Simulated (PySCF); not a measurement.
# C4N4Ni−: ligand-field states

Wanted: ligand-field states for C4N4Ni−.

Programs: PySCF 2.14.0, with routines of our own; each step states its level. All values are computed. Atoms count from 0.

## 1. The starting structure

9 atoms, charge -1, states of the metal's open shell are computed; geometry from: model geometry, bond lengths from ionic radii.

## 2. Ligand-field states: state-averaged CASSCF in water

The job: settings as JSON, then the geometry in Å.

```
{"job": {"kind": "lf", "basis": {"metal": "x2c-TZVPall", "ligand": "x2c-SVPall"}, "nevpt": true, "solvent": "water"}, "charge": -1, "metal": "Ni", "open_shell": "d7"}
Ni     0.000000     0.000000     0.000000
C      1.062324     1.062324     1.062325
N      1.734937     1.734937     1.734938
C     -1.062324    -1.062324     1.062325
N     -1.734937    -1.734937     1.734938
C     -1.062324     1.062324    -1.062325
N     -1.734937     1.734937    -1.734938
C      1.062324    -1.062324    -1.062325
N      1.734937    -1.734937    -1.734938
```

With the program's defaults for keys left out, this is: state-averaged CASSCF of the metal d shell, SC-NEVPT2 on the averaged canonical orbitals, state-interaction spin-orbit coupling.

Launch:

```console
$ OMP_NUM_THREADS=1 python lf_run.py task.json out
```

The driver reads the jobs from task.json and runs them one after another.

The program printed:

```text
basis functions 160, electrons 81, active (7e, 5o)
stage 1: DIIS on the effective Fock matrix, level shift 0.30
cycle   1  E = -1878.0796894182  dE = -1.878e+03  max|g| = 3.877e+00
cycle   2  E = -1884.5747293626  dE = -6.495e+00  max|g| = 2.442e+00
cycle   3  E = -1882.8967278696  dE =  1.678e+00  max|g| = 3.340e+00
cycle   4  E = -1887.5153932794  dE = -4.619e+00  max|g| = 5.210e-01
cycle   5  E = -1886.7848955275  dE =  7.305e-01  max|g| = 8.496e-01
cycle   6  E = -1887.6978647378  dE = -9.130e-01  max|g| = 1.581e-01
cycle   7  E = -1887.0101533507  dE =  6.877e-01  max|g| = 7.461e-01
cycle   8  E = -1887.2195437458  dE = -2.094e-01  max|g| = 5.915e-01
cycle   9  E = -1887.2523857679  dE = -3.284e-02  max|g| = 5.737e-01
cycle  10  E = -1887.2865851827  dE = -3.420e-02  max|g| = 5.590e-01
cycle  11  E = -1887.3099444787  dE = -2.336e-02  max|g| = 5.496e-01
cycle  12  E = -1887.1503363556  dE =  1.596e-01  max|g| = 6.513e-01
cycle  13  E = -1887.0027898495  dE =  1.475e-01  max|g| = 7.304e-01
cycle  14  E = -1886.6753866315  dE =  3.274e-01  max|g| = 9.051e-01
cycle  15  E = -1886.6628969144  dE =  1.249e-02  max|g| = 8.909e-01
stage 2: quasi-Newton rotations from the point of smallest gradient
cycle  17  E = -1887.8781488128  dE = -1.803e-01  max|g| = 2.199e-01
cycle  18  E = -1888.0554424288  dE = -1.773e-01  max|g| = 1.123e-01
cycle  20  E = -1888.0772990438  dE = -2.186e-02  max|g| = 2.929e-01
cycle  21  E = -1888.1259795092  dE = -4.868e-02  max|g| = 3.696e-02
cycle  22  E = -1888.1299323600  dE = -3.953e-03  max|g| = 1.977e-02
cycle  23  E = -1888.1306304803  dE = -6.981e-04  max|g| = 5.469e-03
cycle  24  E = -1888.1307095743  dE = -7.909e-05  max|g| = 2.926e-03
cycle  25  E = -1888.1307151694  dE = -5.595e-06  max|g| = 1.035e-03
cycle  26  E = -1888.1307163720  dE = -1.203e-06  max|g| = 1.681e-04
cycle  27  E = -1888.1307164061  dE = -3.407e-08  max|g| = 5.685e-05
cycle  28  E = -1888.1307164095  dE = -3.442e-09  max|g| = 7.332e-06
converged average energy = -1888.1307164095

 mult deg   label        CASSCF/cm-1   NEVPT2/cm-1
   4   1   4A2                 0.0           0.0
   2   3   2T1             18044.0       16535.8
   2   2   2E              19238.0       17041.8
   4   3   4T2              8281.1       18206.9
   2   3   2T2             24714.0       25117.4
   4   3   4T1             14604.1       28246.7
   2   1   2A1             22720.1       31236.9
   2   3   2T1             28973.2       35678.6
   2   2   2E              29078.9       36094.6
   2   3   2T2             28393.1       36146.6
   4   3   4T1             27129.4       37870.3
   2   3   2T1             34844.6       43389.6
   2   1   2A2             43961.4       47739.6
   2   3   2T2             47456.6       51664.8
   2   3   2T1             38555.4       53070.7
   2   3   2T2             41334.6       53538.5
   2   2   2E              47709.5       61494.1
   2   3   2T1             52662.4       62238.8
   2   2   2E              71056.2       74102.4
   2   3   2T2             76766.7       80891.4

spin-orbit levels / cm-1
      0.00  x4  4A2 1.00
  16208.65  x2  2T1 0.93 4T2 0.06
  16264.41  x4  2T1 0.55 2E 0.32 4T2 0.13
  16957.92  x4  2E 0.47 2T1 0.42 4T2 0.11
  18250.82  x2  4T2 0.94 2T1 0.06
  18341.54  x4  4T2 0.96
  18455.29  x2  4T2 1.00
  18503.44  x4  4T2 0.79 2E 0.21
  24851.55  x2  2T2 0.97 4T1 0.03
  25216.61  x4  2T2 0.97
  27535.58  x2  4T1 0.96 2A1 0.03
  28115.30  x4  4T1 0.99
  28751.63  x4  4T1 0.98
  28810.05  x2  4T1 0.97 2T2 0.03
  31438.56  x2  2A1 0.96 4T1 0.03
  35360.76  x4  2T1 0.91 4T1 0.05
  36090.65  x4  2E 0.62 2T2 0.29 4T1 0.05
  36090.96  x2  2T1 0.96 4T1 0.03
  36179.75  x4  2T2 0.68 2E 0.27 4T1 0.04
```

Run time: 15 s. Hardware: 1 thread of Arm Neoverse V2, shared host; peak memory 0.38 GiB.

From this job:

```
             quantity     value
spin-orbit constant ζ  611 cm⁻¹
```

Powder susceptibility:

```
T (K)  χT (cm³ K/mol)  μ(eff)
    2           2.025    4.02
    5           2.025    4.02
   10           2.025    4.02
   20           2.026    4.03
   30           2.027    4.03
   50           2.028    4.03
   75           2.030    4.03
  100           2.033    4.03
  150           2.037    4.04
  200           2.041    4.04
  250           2.045    4.04
  300           2.049    4.05
```

## 3. Ligand-field states: state-averaged CASSCF (bond length × 0.92) in water

The job: settings as JSON, then the geometry in Å.

```
{"job": {"kind": "lf", "basis": {"metal": "x2c-TZVPall", "ligand": "x2c-SVPall"}, "nevpt": true, "solvent": "water", "reuse": true}, "charge": -1, "metal": "Ni", "open_shell": "d7"}
Ni     0.000000     0.000000     0.000000
C      0.977338     0.977338     0.977339
N      1.649951     1.649951     1.649952
C     -0.977338    -0.977338     0.977339
N     -1.649951    -1.649951     1.649952
C     -0.977338     0.977338    -0.977339
N     -1.649951     1.649951    -1.649952
C      0.977338    -0.977338    -0.977339
N      1.649951    -1.649951    -1.649952
```

With the program's defaults for keys left out, this is: state-averaged CASSCF of the metal d shell, SC-NEVPT2 on the averaged canonical orbitals, state-interaction spin-orbit coupling.

The program printed:

```text
basis functions 160, electrons 81, active (7e, 5o)
start from the orbitals of the previous structure
stage 1: DIIS on the effective Fock matrix, level shift 0.30
cycle   1  E = -1875.7519914099  dE = -1.876e+03  max|g| = 1.121e+01
cycle   2  E = -1887.0317246598  dE = -1.128e+01  max|g| = 9.569e-01
cycle   3  E = -1887.8810320988  dE = -8.493e-01  max|g| = 1.845e-01
cycle   4  E = -1887.9493076994  dE = -6.828e-02  max|g| = 1.255e-01
cycle   5  E = -1887.7531213990  dE =  1.962e-01  max|g| = 3.455e-01
cycle   6  E = -1887.5965664134  dE =  1.566e-01  max|g| = 3.626e-01
cycle   7  E = -1887.3261324830  dE =  2.704e-01  max|g| = 5.716e-01
cycle   8  E = -1887.0030359989  dE =  3.231e-01  max|g| = 7.912e-01
cycle   9  E = -1886.1495558306  dE =  8.535e-01  max|g| = 1.282e+00
cycle  10  E = -1886.3368500324  dE = -1.873e-01  max|g| = 1.089e+00
cycle  11  E = -1886.5268855114  dE = -1.900e-01  max|g| = 9.140e-01
cycle  12  E = -1886.5973144812  dE = -7.043e-02  max|g| = 8.936e-01
cycle  13  E = -1886.6416859395  dE = -4.437e-02  max|g| = 8.276e-01
cycle  14  E = -1886.7678634115  dE = -1.262e-01  max|g| = 7.591e-01
cycle  15  E = -1886.7720974957  dE = -4.234e-03  max|g| = 7.729e-01
stage 2: quasi-Newton rotations from the point of smallest gradient
cycle  18  E = -1887.9769307864  dE = -2.762e-02  max|g| = 5.198e-02
cycle  19  E = -1887.9824161985  dE = -5.485e-03  max|g| = 1.882e-02
cycle  20  E = -1887.9830815080  dE = -6.653e-04  max|g| = 7.539e-03
cycle  21  E = -1887.9831918570  dE = -1.103e-04  max|g| = 1.671e-03
cycle  22  E = -1887.9832062205  dE = -1.436e-05  max|g| = 5.173e-04
cycle  23  E = -1887.9832071644  dE = -9.439e-07  max|g| = 2.438e-04
cycle  24  E = -1887.9832073391  dE = -1.747e-07  max|g| = 3.601e-05
cycle  25  E = -1887.9832073470  dE = -7.944e-09  max|g| = 1.695e-05
cycle  26  E = -1887.9832073484  dE = -1.344e-09  max|g| = 4.269e-06
converged average energy = -1887.9832073484

 mult deg   label        CASSCF/cm-1   NEVPT2/cm-1
   4   1   4A2                 0.0           0.0
   2   3   2T1             14837.7       12631.7
   2   2   2E              17460.5       13837.7
   2   3   2T2             22428.5       20687.7
   4   3   4T2             11303.8       24872.1
   4   3   4T1             18926.2       34117.9
   2   1   2A1             22821.2       35048.1
   2   2   2E              28281.1       38850.7
   2   3   2T1             29377.7       39210.9
   2   3   2T2             29173.5       40805.8
   2   3   2T1             35523.2       46264.1
   4   3   4T1             30558.3       47844.1
   2   1   2A2             40402.1       48007.4
   2   3   2T2             42847.4       49892.8
   2   2   2E              50454.4       58995.9
   2   3   2T1             42906.9       61766.3
   2   3   2T2             48642.1       64715.6
   2   3   2T1             54915.2       69613.3
   2   3   2T2             76567.6       84730.2
   2   2   2E              73724.4       86682.8

spin-orbit levels / cm-1
      0.00  x4  4A2 1.00
  12487.50  x2  2T1 1.00
  12649.52  x4  2T1 0.97
  13838.99  x4  2E 0.97
  20420.19  x2  2T2 1.00
  20842.62  x4  2T2 0.99
  24817.12  x4  4T2 0.99
  24823.24  x2  4T2 1.00
  24977.97  x4  4T2 0.99
  25058.46  x2  4T2 1.00
  33557.65  x2  4T1 0.89 2A1 0.11
  34016.15  x4  4T1 1.00
  34407.86  x4  4T1 0.99
  34417.25  x2  4T1 1.00
  35268.63  x2  2A1 0.89 4T1 0.11
  38866.64  x4  2E 0.86 2T1 0.12
  39114.24  x4  2T1 0.87 2E 0.12
  39523.62  x2  2T1 1.00
  40783.62  x4  2T2 0.99
```

Wall time 12 s (1 thread of Arm Neoverse V2, shared host); peak memory 0.39 GiB.

Warnings kept with the result: strongly covalent, metal-shell active space is small for this complex.

Key values:

```
             quantity     value
spin-orbit constant ζ  542 cm⁻¹
```

Powder susceptibility:

```
T (K)  χT (cm³ K/mol)  μ(eff)
    2           1.967    3.97
   20           1.968    3.97
  100           1.972    3.97
  300           1.982    3.98
```

## 4. Ligand-field states: state-averaged CASSCF (bond length × 0.96) in water

The job: settings as JSON, then the geometry in Å.

```
{"job": {"kind": "lf", "basis": {"metal": "x2c-TZVPall", "ligand": "x2c-SVPall"}, "nevpt": true, "solvent": "water", "reuse": true}, "charge": -1, "metal": "Ni", "open_shell": "d7"}
Ni     0.000000     0.000000     0.000000
C      1.019831     1.019831     1.019832
N      1.692444     1.692444     1.692445
C     -1.019831    -1.019831     1.019832
N     -1.692444    -1.692444     1.692445
C     -1.019831     1.019831    -1.019832
N     -1.692444     1.692444    -1.692445
C      1.019831    -1.019831    -1.019832
N      1.692444    -1.692444    -1.692445
```

Level: state-averaged CASSCF of the metal d shell, SC-NEVPT2 on the averaged canonical orbitals, state-interaction spin-orbit coupling.

The program printed:

```text
basis functions 160, electrons 81, active (7e, 5o)
start from the orbitals of the previous structure
stage 1: DIIS on the effective Fock matrix, level shift 0.30
cycle   1  E = -1883.1300943730  dE = -1.883e+03  max|g| = 6.695e+00
cycle   2  E = -1887.8053572066  dE = -4.675e+00  max|g| = 4.801e-01
cycle   3  E = -1887.9684771078  dE = -1.631e-01  max|g| = 5.168e-01
cycle   4  E = -1887.9763068760  dE = -7.830e-03  max|g| = 1.607e-01
cycle   5  E = -1887.6301872797  dE =  3.461e-01  max|g| = 4.551e-01
cycle   6  E = -1887.1263961970  dE =  5.038e-01  max|g| = 8.975e-01
cycle   7  E = -1886.6500800169  dE =  4.763e-01  max|g| = 1.066e+00
cycle   8  E = -1886.3521012397  dE =  2.980e-01  max|g| = 1.139e+00
cycle   9  E = -1886.2031850976  dE =  1.489e-01  max|g| = 1.221e+00
cycle  10  E = -1886.2085080524  dE = -5.323e-03  max|g| = 1.162e+00
cycle  11  E = -1886.5524374217  dE = -3.439e-01  max|g| = 9.563e-01
cycle  12  E = -1886.6288536656  dE = -7.642e-02  max|g| = 9.234e-01
cycle  13  E = -1886.5985783948  dE =  3.028e-02  max|g| = 9.639e-01
cycle  14  E = -1886.3892525296  dE =  2.093e-01  max|g| = 1.081e+00
cycle  15  E = -1887.5216183515  dE = -1.132e+00  max|g| = 3.366e-01
stage 2: quasi-Newton rotations from the point of smallest gradient
cycle  17  E = -1888.0456496990  dE = -6.934e-02  max|g| = 7.555e-02
cycle  18  E = -1888.0570269791  dE = -1.138e-02  max|g| = 1.461e-01
cycle  21  E = -1888.0706405442  dE = -1.361e-02  max|g| = 4.371e-02
cycle  22  E = -1888.0719000440  dE = -1.259e-03  max|g| = 5.585e-03
cycle  23  E = -1888.0719480407  dE = -4.800e-05  max|g| = 2.759e-03
cycle  24  E = -1888.0719632227  dE = -1.518e-05  max|g| = 1.345e-03
cycle  25  E = -1888.0719649726  dE = -1.750e-06  max|g| = 1.793e-04
cycle  26  E = -1888.0719651758  dE = -2.032e-07  max|g| = 8.638e-05
cycle  27  E = -1888.0719651843  dE = -8.480e-09  max|g| = 2.557e-05
cycle  28  E = -1888.0719651853  dE = -1.003e-09  max|g| = 2.974e-06
converged average energy = -1888.0719651853

 mult deg   label        CASSCF/cm-1   NEVPT2/cm-1
   4   1   4A2                 0.0           0.0
   2   3   2T1             16694.0       14853.1
   2   2   2E              18500.7       15720.7
   4   3   4T2              9675.5       21188.9
   2   3   2T2             23868.3       23261.3
   4   3   4T1             16755.1       31274.2
   2   1   2A1             22838.1       32967.2
   2   3   2T1             29254.2       37346.9
   2   2   2E              28820.8       37363.8
   2   3   2T2             28823.1       38431.1
   4   3   4T1             28527.0       42110.4
   2   3   2T1             35364.3       44859.9
   2   1   2A2             42536.9       47926.8
   2   3   2T2             42796.6       53550.2
   2   3   2T2             47390.4       56176.2
   2   3   2T1             40531.3       57209.7
   2   2   2E              49761.1       61685.2
   2   3   2T1             53649.2       65658.7
   2   2   2E              71512.9       79170.4
   2   3   2T2             76772.6       82856.8

spin-orbit levels / cm-1
      0.00  x4  4A2 1.00
  14654.84  x2  2T1 0.99
  14831.19  x4  2T1 0.91 2E 0.08
  15714.75  x4  2E 0.90 2T1 0.09
  21145.79  x2  4T2 0.99
  21169.04  x4  4T2 0.98
  21266.28  x4  4T2 0.98
  21390.53  x2  4T2 0.99
  23018.75  x2  2T2 0.98
  23463.02  x4  2T2 0.97
  30600.39  x2  4T1 0.93 2A1 0.07
  31140.96  x4  4T1 0.99
  31673.12  x4  4T1 0.99
  31695.82  x2  4T1 0.99
  33190.76  x2  2A1 0.93 4T1 0.07
  37118.12  x4  2T1 0.87 2E 0.12
  37450.33  x4  2E 0.85 2T1 0.12
  37729.58  x2  2T1 0.99
  38420.15  x4  2T2 0.98
```

Wall time 12 s (1 thread of Arm Neoverse V2, shared host); peak memory 0.39 GiB.

Warnings kept with the result: strongly covalent, metal-shell active space is small for this complex.

In short:

```
             quantity     value
spin-orbit constant ζ  583 cm⁻¹
```

Powder susceptibility:

```
T (K)  χT (cm³ K/mol)  μ(eff)
    2           1.995    3.99
   20           1.996    4.00
  100           2.001    4.00
  300           2.014    4.01
```

[end of part 1 of 2]
